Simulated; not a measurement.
# 6 CF4 in a periodic box: molecular dynamics, part 2 of 3

Purpose: to see how the packed molecules move, order and perhaps react. The start is relaxed first. Runs: 120 steps of 1 fs under a Langevin thermostat at 700 K; 200 steps of 1 fs under a Nosé-Hoover thermostat at 700 K. The molecules were packed at random to 1.46 g/cm³.

DFT PBE, plane waves, PAW, scalar-relativistic, no spin polarisation. Earlier steps stand in the parts before.

### 6 The trajectory

One step in 5; energies are changes from step 0; msd is the mean square displacement from the start, the centre of mass held:

| time (fs) | T (K) | potential energy change (meV/atom) | msd F (Å²) | msd C (Å²) |
| --- | --- | --- | --- | --- |
| 0.0 | 677 | 0.0 | 0.000 | 0.000 |
| 5.0 | 528 | 27.7 | 0.002 | 0.002 |
| 10.0 | 443 | 50.0 | 0.007 | 0.004 |
| 15.0 | 445 | 50.2 | 0.012 | 0.003 |
| 20.0 | 464 | 52.0 | 0.017 | 0.006 |
| 25.0 | 497 | 40.6 | 0.022 | 0.009 |
| 30.0 | 475 | 32.8 | 0.028 | 0.010 |
| 35.0 | 442 | 36.8 | 0.034 | 0.012 |
| 40.0 | 560 | 33.9 | 0.042 | 0.013 |
| 45.0 | 601 | 37.3 | 0.051 | 0.015 |
| 50.0 | 596 | 48.8 | 0.061 | 0.020 |
| 55.0 | 751 | 45.0 | 0.071 | 0.025 |
| 60.0 | 585 | 52.5 | 0.082 | 0.027 |
| 65.0 | 506 | 74.1 | 0.096 | 0.030 |
| 70.0 | 611 | 68.5 | 0.110 | 0.032 |
| 75.0 | 640 | 72.9 | 0.123 | 0.039 |
| 80.0 | 602 | 84.3 | 0.137 | 0.047 |
| 85.0 | 798 | 60.9 | 0.151 | 0.051 |
| 90.0 | 773 | 52.8 | 0.165 | 0.059 |
| 95.0 | 700 | 54.0 | 0.178 | 0.069 |
| 100.0 | 686 | 58.0 | 0.187 | 0.080 |
| 105.0 | 582 | 72.5 | 0.197 | 0.090 |
| 110.0 | 673 | 66.4 | 0.210 | 0.096 |
| 115.0 | 690 | 63.6 | 0.223 | 0.094 |
| 120.0 | 592 | 67.5 | 0.233 | 0.098 |

time (fs), T (K) and a bar:
```
      0.0        677 ####################
      5.0        528 ########
     10.0        443 ##
     16.0        419 
     21.0        462 ###
     26.0        501 ######
     31.0        488 #####
     37.0        452 ###
     42.0        572 ############
     47.0        590 #############
     52.0        597 ##############
     57.0        741 #########################
     63.0        560 ###########
     68.0        534 #########
     73.0        652 ##################
     78.0        593 #############
     83.0        722 #######################
     89.0        812 ##############################
     94.0        706 ######################
     99.0        692 #####################
    104.0        553 ##########
    110.0        673 ###################
    115.0        690 #####################
    120.0        592 #############
```

Pair distribution over the second half of the run:

| r (Å) | g F–F | g C–F | g C–C |
| --- | --- | --- | --- |
| 0.68 | 0.00 | 0.00 | 0.00 |
| 0.84 | 0.00 | 0.00 | 0.00 |
| 1.00 | 0.00 | 0.00 | 0.00 |
| 1.16 | 0.00 | 0.66 | 0.00 |
| 1.32 | 0.00 | 22.23 | 0.00 |
| 1.48 | 0.00 | 4.66 | 0.00 |
| 1.64 | 0.00 | 0.00 | 0.00 |
| 1.80 | 0.00 | 0.00 | 0.00 |
| 1.96 | 0.33 | 0.00 | 0.00 |
| 2.12 | 4.16 | 0.00 | 0.00 |
| 2.28 | 3.40 | 0.00 | 0.00 |
| 2.44 | 0.34 | 0.00 | 0.00 |
| 2.60 | 0.29 | 0.00 | 0.00 |
| 2.76 | 0.46 | 0.00 | 0.00 |
| 2.92 | 0.95 | 0.00 | 0.00 |
| 3.08 | 0.94 | 0.09 | 0.00 |
| 3.24 | 0.95 | 0.28 | 0.00 |
| 3.40 | 0.76 | 0.88 | 0.00 |
| 3.56 | 0.85 | 1.09 | 0.00 |
| 3.72 | 0.93 | 1.73 | 0.00 |
| 3.88 | 0.67 | 1.40 | 0.00 |
| 4.04 | 0.87 | 0.85 | 1.01 |

First peaks of g(r) (not always the tallest), and, where a minimum follows, the mean number of second-named atoms round a first-named one up to the next minimum:

| pair | peak (Å) | height | minimum (Å) | neighbours |
| --- | --- | --- | --- | --- |
| F–F | 2.20 | 5.2 | 2.52 | 3.1 |
| C–F | 1.32 | 22.2 | 1.64 | 4.0 |

### 7 Frames from the trajectory

Positions (Å) and forces (eV/Å):

```xyz
30
Lattice="8.437 0.000 0.000 0.000 8.437 0.000 0.000 0.000 8.437" Properties=species:S:1:pos:R:3:forces:R:3 pbc="T T T" time_fs=40.0 T=560 dE=1.0175
C     7.265    3.204    5.099    0.749   -0.737   -0.268
F     7.846    3.838    6.125   -1.017    0.570    0.181
F     8.199    2.360    4.679    0.405   -0.691   -0.799
F     6.208    2.466    5.444   -0.229    0.493    0.539
F     6.914    4.024    4.110    0.079    0.280    0.331
C     8.279    0.890    1.158   -2.555   -0.952   -0.839
F     7.824    2.047    1.610    2.031    1.304    0.655
F     8.646    1.030   -0.154    0.346   -0.263    1.469
F     9.182    0.217    1.892   -0.252    1.437   -0.644
F     7.109    0.190    1.212    0.538   -1.430   -0.582
C     3.011    3.438    4.464   -0.763    0.912   -0.841
F     3.791    4.500    4.723   -0.110   -0.233   -0.409
F     2.546    2.979    5.596    0.233   -0.987    0.963
F     1.892    3.834    3.770    1.231   -0.088   -0.253
F     3.707    2.525    3.760   -0.570    0.445    0.492
C     2.502    5.987    0.712   -0.423   -1.425   -0.701
F     2.025    5.197   -0.331    0.382    0.789    1.203
F     3.565    5.387    1.255    0.163    0.114   -0.265
F     2.816    7.164    0.217    0.237    0.453   -0.113
F     1.581    6.107    1.658   -0.328   -0.036   -0.148
C     6.288    7.403    5.441   -0.894   -0.229   -1.161
F     6.872    8.157    6.383   -0.620   -0.890   -0.293
F     5.772    6.216    5.869    0.513    1.319    0.437
F     5.214    8.121    4.895    1.782   -0.922    0.589
F     7.217    7.081    4.505   -0.790    0.707    0.431
C     4.355    2.171    0.053   -0.397    1.685    2.247
F     5.092    2.212    1.216   -0.542   -0.086   -0.935
F     3.058    2.360    0.372    0.039   -0.335    0.029
F     4.707    3.239   -0.681    0.381   -0.848   -0.388
F     4.499    1.002   -0.495    0.381   -0.356   -0.928
30
Lattice="8.437 0.000 0.000 0.000 8.437 0.000 0.000 0.000 8.437" Properties=species:S:1:pos:R:3:forces:R:3 pbc="T T T" time_fs=80.0 T=602 dE=2.5289
C     7.309    3.222    4.987   -0.444    0.556    0.584
F     7.645    3.870    6.147    0.558   -0.850   -1.025
F     8.331    2.558    4.389   -1.245    0.195    1.377
F     6.269    2.403    5.333    1.205    0.447   -0.990
F     6.911    4.170    4.122   -0.193   -0.443    0.065
C     8.229    0.748    0.984    1.613   -0.065    2.880
F     8.138    1.987    1.671   -1.312   -1.682   -1.632
F     8.672    0.953   -0.224   -0.068    0.193   -0.409
F     9.169    0.122    1.774   -0.311    0.014   -0.930
F     7.175   -0.095    0.965    0.111    1.598    0.093
C     3.095    3.486    4.429   -2.228    1.846    1.643
F     3.955    4.563    4.506   -1.051   -1.437    0.377
F     2.725    2.934    5.626    0.249    1.609    0.224
F     1.952    3.903    3.802    1.035    0.241    0.350
F     3.590    2.512    3.817    2.136   -2.133   -2.683
C     2.543    5.949    0.652   -1.488   -0.051    0.656
F     2.028    5.253   -0.375    1.906    0.528   -1.551
F     3.596    5.372    1.224    0.056   -0.201   -0.429
F     2.899    7.254    0.403   -0.808   -1.671   -0.274
F     1.474    5.843    1.462    0.389    1.289    1.540
C     6.125    7.397    5.222    0.377    2.938    2.114
F     6.663    8.228    6.229   -0.131   -0.525   -1.452
F     5.782    6.322    5.966    0.633   -0.263   -2.166
F     5.001    8.008    4.774    0.760   -0.895   -0.113
F     7.056    7.396    4.200   -1.622   -1.324    1.642
C     4.482    2.161    0.171   -0.026    1.429   -3.956
F     5.229    2.299    1.171    0.867    1.458    4.308
F     3.173    2.269    0.266   -0.643    0.485    1.249
F     4.905    3.064   -0.777   -0.405    0.708    0.210
F     4.769    1.020   -0.306    0.081   -3.995   -1.705
30
Lattice="8.437 0.000 0.000 0.000 8.437 0.000 0.000 0.000 8.437" Properties=species:S:1:pos:R:3:forces:R:3 pbc="T T T" time_fs=120.0 T=592 dE=2.0236
C     7.332    3.236    4.968    0.516    1.238    0.835
F     7.844    3.806    6.137   -1.116   -1.321   -0.893
F     8.417    2.683    4.356   -2.089   -0.130    0.371
F     6.306    2.327    5.206    2.132    1.577   -0.396
F     6.851    4.292    4.266    0.373   -1.582   -0.008
C     8.353    0.597    1.057    0.760   -0.622   -0.522
F     8.099    1.767    1.625    0.041    0.012    0.428
F     8.849    0.834   -0.172   -1.092    0.078   -0.546
F     9.346   -0.087    1.638   -0.984    0.660    1.437
F     7.225   -0.151    1.071    0.772    0.448   -0.361
C     3.010    3.496    4.525    2.174   -0.349   -0.710
F     4.057    4.376    4.646   -1.210    0.027   -0.226
F     2.658    3.136    5.734   -0.388   -0.371    0.745
F     1.997    3.932    3.840   -0.774    1.731   -0.254
F     3.478    2.472    3.802    0.423   -0.870    0.340
C     2.352    5.835    0.570    1.566    3.252   -0.209
F     2.276    5.255   -0.618   -1.390   -0.407    0.278
F     3.479    5.362    1.119   -0.173    0.425    0.308
F     2.430    7.243    0.304    1.088   -2.317   -0.212
F     1.377    5.798    1.460   -0.508   -1.561   -0.607
C     5.969    7.482    5.244   -0.471   -1.814   -0.030
F     6.471    8.341    6.146    0.072   -1.091   -0.697
F     5.819    6.195    5.736   -0.147    1.706    0.659
F     4.748    7.931    4.881    0.927   -0.174   -0.146
F     6.789    7.262    4.188   -0.391    1.393    0.376
C     4.574    2.118    0.135   -1.162   -3.898    3.586
F     5.045    2.199    1.378    0.784    1.485    1.253
F     3.270    2.234    0.213   -1.684    0.490   -0.413
F     5.064    2.965   -0.632    1.768    2.075   -2.522
F     4.836    0.813   -0.118    0.185   -0.089   -1.864
```

Reading of run 1. Against a set 700 K the second half averages 655 K with a spread of 79 K (in equilibrium 30 atoms would scatter by about 104 K, over a far longer run). Over the second half F atoms stand 0.4 Å (root mean square) from where they began, and the farthest move is 0.9 Å.

### 8 Run 2

200 steps of 1 fs under a Nosé-Hoover thermostat at 700 K, starting from the last frame of an earlier run, at rest.

File input.yaml:

```yaml
crystal:
  lattice:
    - [8.437137, 0.0, 0.0]
    - [0.0, 8.437137, 0.0]
    - [0.0, 0.0, 8.437137]
  atoms:
    - { symbol: C, position: [0.8690234, 0.38349974, 0.58876993] }
    - { symbol: F, position: [0.92969895, 0.45109014, 0.7273629] }
    - { symbol: F, position: [0.99760678, 0.3179413, 0.51624326] }
    - { symbol: F, position: [0.74747233, 0.27578373, 0.61699321] }
    - { symbol: F, position: [0.81204678, 0.50867129, 0.50563488] }
    - { symbol: C, position: [0.99000964, 0.07076249, 0.12527237] }
    - { symbol: F, position: [0.95989629, 0.20946312, 0.19264724] }
    - { symbol: F, position: [1.04879721, 0.09883083, -0.02036395] }
    - { symbol: F, position: [1.10777336, -0.01026977, 0.19413708] }
    - { symbol: F, position: [0.85630525, -0.0178727, 0.12689303] }
    - { symbol: C, position: [0.35674043, 0.41434675, 0.53633633] }
    - { symbol: F, position: [0.48079822, 0.51862512, 0.55072] }
    - { symbol: F, position: [0.31501964, 0.37164946, 0.6795746] }
    - { symbol: F, position: [0.23671221, 0.46597448, 0.45509567] }
    - { symbol: F, position: [0.41217255, 0.29301944, 0.45062393] }
    - { symbol: C, position: [0.27874708, 0.69156361, 0.0675073] }
    - { symbol: F, position: [0.26979089, 0.62285452, -0.07318938] }
    - { symbol: F, position: [0.41239664, 0.63550683, 0.13260406] }
    - { symbol: F, position: [0.28798872, 0.8584419, 0.03598636] }
    - { symbol: F, position: [0.16326167, 0.68722154, 0.17307854] }
    - { symbol: C, position: [0.70747623, 0.88684354, 0.62148169] }
    - { symbol: F, position: [0.76695606, 0.98863224, 0.72847905] }
    - { symbol: F, position: [0.68973077, 0.73424372, 0.67983108] }
    - { symbol: F, position: [0.56271847, 0.93996935, 0.57853857] }
    - { symbol: F, position: [0.80468566, 0.860699, 0.49633117] }
    - { symbol: C, position: [0.54208959, 0.25101316, 0.01603005] }
    - { symbol: F, position: [0.59799199, 0.26062133, 0.16335236] }
    - { symbol: F, position: [0.38752215, 0.26483246, 0.0252139] }
    - { symbol: F, position: [0.6002447, 0.35143687, -0.07493082] }
    - { symbol: F, position: [0.5732153, 0.09631744, -0.01396262] }
basis:
  ecutwfc: 420.0
kpoints:
  mp_grid: { grid: [1, 1, 1] }
hamiltonian:
  xc: pbe
scf:
  occupations: { method: fermi_dirac, width: 0.02 }
  lower_state_search: "off"
  max_iter: 88
md:
  timestep: 1
  n_steps: 200
  ensemble: nvt_nose_hoover
  temperature: 700.0
  initial_velocities: zero
  seed: 281475
  nose_hoover: { tau: 100.0, chain_length: 1 }
```

On the command line:

```console
$ dft run input.yaml --threads 1 --pin off --max-ram 3072MiB --backend cpu --events-out ev --progress --plain --runs-dir out
```

Log (excerpt; [...] marks lines left out):

```text
Warning: md: disabling space-group detection — thermal motion breaks the input geometry's symmetry, so no spatial operation reduces the k-mesh or symmetrises the density; time reversal is kept, so that k and −k are solved as one point where they differ and the mesh holds both, and exact [...]
Warning: RAYON_NUM_THREADS=1 ignored (pool sized by the plan → 1); use --threads N
[...]
Pseudopotentials: kind: paw
Pseudopotential: C, paw, valence charge 4, recommended cutoff 420 eV (normal), C.paw
Pseudopotential: F, paw, valence charge 7, recommended cutoff 420 eV (normal), F.paw
Functional definition: PBE
[...]
md step     4: t =     4.00 fs  T =   140.0 K  F+E_penalty+E_count = -20894.67480269 eV  E_kin = 0.524680 eV  conserved = -20894.15056140 eV  (7 SCF iters)
[...]
md step     6: t =     6.00 fs  T =   242.9 K  F+E_penalty+E_count = -20895.06182946 eV  E_kin = 0.910612 eV  conserved = -20894.15296419 eV  (3 SCF iters)
md step     7: t =     7.00 fs  T =   282.2 K  F+E_penalty+E_count = -20895.20850956 eV  E_kin = 1.057766 eV  conserved = -20894.15356884 eV  (3 SCF iters)
md step     8: t =     8.00 fs  T =   309.1 K  F+E_penalty+E_count = -20895.30830220 eV  E_kin = 1.158719 eV  conserved = -20894.15375601 eV  (3 SCF iters)
```

### 9 The log goes on: dynamics from the last frame of the run before

The log, continued (excerpt; [...] marks lines left out):

```text
md step     9: t =     9.00 fs  T =   322.9 K  F+E_penalty+E_count = -20895.35814246 eV  E_kin = 1.210371 eV  conserved = -20894.15351495 eV  (3 SCF iters)
[...]
md step    23: t =    23.00 fs  T =   343.6 K  F+E_penalty+E_count = -20895.39776523 eV  E_kin = 1.288063 eV  conserved = -20894.15190953 eV  (3 SCF iters)
[...]
  atom   4  F     -1.70044703    -0.36955701    -0.62263289
  atom   5  F     -0.69069260    -1.15372576     3.30128928
  atom   6  C      1.10003569    -0.91160181    -1.15160315
  atom   7  F     -0.45809588    -0.17304699    -0.80936915
  atom   8  F     -0.03177387     1.72363811     2.04282340
[...]
--- MD trajectory: 200 steps, t = 0.0 → 200.0 fs ---
  final state: T = 640.0 K   F+E_penalty+E_count = -20892.57785157 eV   E_kin = 2.399110 eV
  conserved energy: peak-to-peak 1.579e-2 eV (5.262e-4 eV/atom) over 200.0 fs
```

Run time: 9.8 min. Hardware: 1 thread of Arm Neoverse V2, shared host; peak memory 0.56 GiB.

### 10 The trajectory

The trajectory, every 15 steps (energies from step 0); msd is the mean square displacement from the start, the centre of mass held:

| time (fs) | T (K) | potential energy change (meV/atom) | conserved energy change (meV/atom) | msd F (Å²) | msd C (Å²) |
| --- | --- | --- | --- | --- | --- |
| 0.0 | 0 | 0.0 | 0.00 | 0.000 | 0.000 |
| 15.0 | 285 | -35.1 | -0.11 | 0.005 | 0.010 |
| 30.0 | 232 | -26.9 | -0.11 | 0.019 | 0.002 |
| 45.0 | 233 | -25.3 | -0.14 | 0.023 | 0.008 |
| 60.0 | 338 | -34.5 | -0.11 | 0.017 | 0.003 |
| 75.0 | 271 | -20.0 | -0.12 | 0.023 | 0.013 |
| 90.0 | 396 | -31.0 | -0.18 | 0.040 | 0.011 |
| 105.0 | 619 | -48.6 | -0.22 | 0.067 | 0.023 |
| 120.0 | 376 | -9.0 | -0.13 | 0.114 | 0.024 |
| 135.0 | 529 | -16.5 | -0.07 | 0.149 | 0.045 |
| 150.0 | 783 | -30.4 | -0.16 | 0.190 | 0.049 |
| 165.0 | 537 | 15.4 | -0.05 | 0.250 | 0.084 |
| 180.0 | 1085 | -35.2 | -0.13 | 0.333 | 0.085 |
| 195.0 | 697 | 39.5 | 0.13 | 0.458 | 0.146 |
| 200.0 | 640 | 52.3 | 0.21 | 0.501 | 0.145 |

time (fs), T (K) and a bar:
```
      0.0          0 
      9.0        323 ########
     17.0        307 ########
     26.0        289 ########
     35.0        250 #######
     43.0        159 ####
     52.0        346 #########
     61.0        387 ##########
     70.0        378 ##########
     78.0        250 #######
     87.0        278 #######
     96.0        462 ############
    104.0        605 ################
    113.0        319 ########
    122.0        434 ###########
    130.0        453 ############
    139.0        596 ################
    148.0        802 #####################
    157.0        477 ############
    165.0        537 ##############
    174.0        604 ################
    183.0       1148 ##############################
    191.0        866 #######################
    200.0        640 #################
```

Pair distribution over the second half of the run:

| r (Å) | g F–F | g C–F | g C–C |
| --- | --- | --- | --- |
| 0.68 | 0.00 | 0.00 | 0.00 |
| 0.84 | 0.00 | 0.00 | 0.00 |
| 1.00 | 0.00 | 0.00 | 0.00 |
| 1.16 | 0.00 | 0.91 | 0.00 |
| 1.32 | 0.00 | 22.59 | 0.00 |
| 1.48 | 0.00 | 4.22 | 0.00 |
| 1.64 | 0.00 | 0.00 | 0.00 |
| 1.80 | 0.00 | 0.00 | 0.00 |
| 1.96 | 0.24 | 0.00 | 0.00 |
| 2.12 | 4.45 | 0.00 | 0.00 |
| 2.28 | 3.19 | 0.00 | 0.00 |
| 2.44 | 0.30 | 0.00 | 0.00 |
| 2.60 | 0.13 | 0.00 | 0.00 |
| 2.76 | 0.61 | 0.00 | 0.00 |
| 2.92 | 0.80 | 0.02 | 0.00 |
| 3.08 | 0.91 | 0.10 | 0.00 |
| 3.24 | 0.93 | 0.25 | 0.00 |
| 3.40 | 1.06 | 0.64 | 0.00 |
| 3.56 | 0.83 | 1.13 | 0.00 |
| 3.72 | 0.89 | 1.80 | 0.18 |
| 3.88 | 0.96 | 1.24 | 0.53 |
| 4.04 | 0.80 | 1.19 | 1.07 |

First peaks of g(r) (not always the tallest), and, where a minimum follows, the mean number of second-named atoms round a first-named one up to the next minimum:

| pair | peak (Å) | height | minimum (Å) | neighbours |
| --- | --- | --- | --- | --- |
| F–F | 2.20 | 5.2 | 2.52 | 3.0 |
| C–F | 1.32 | 22.6 | 1.64 | 4.0 |

Maxima of the velocity power spectrum (cm⁻¹, relative height; resolution about 330 cm⁻¹): 420 (86), 830 (38), 1170 (49).

(Part 2 of 3 ends here.)
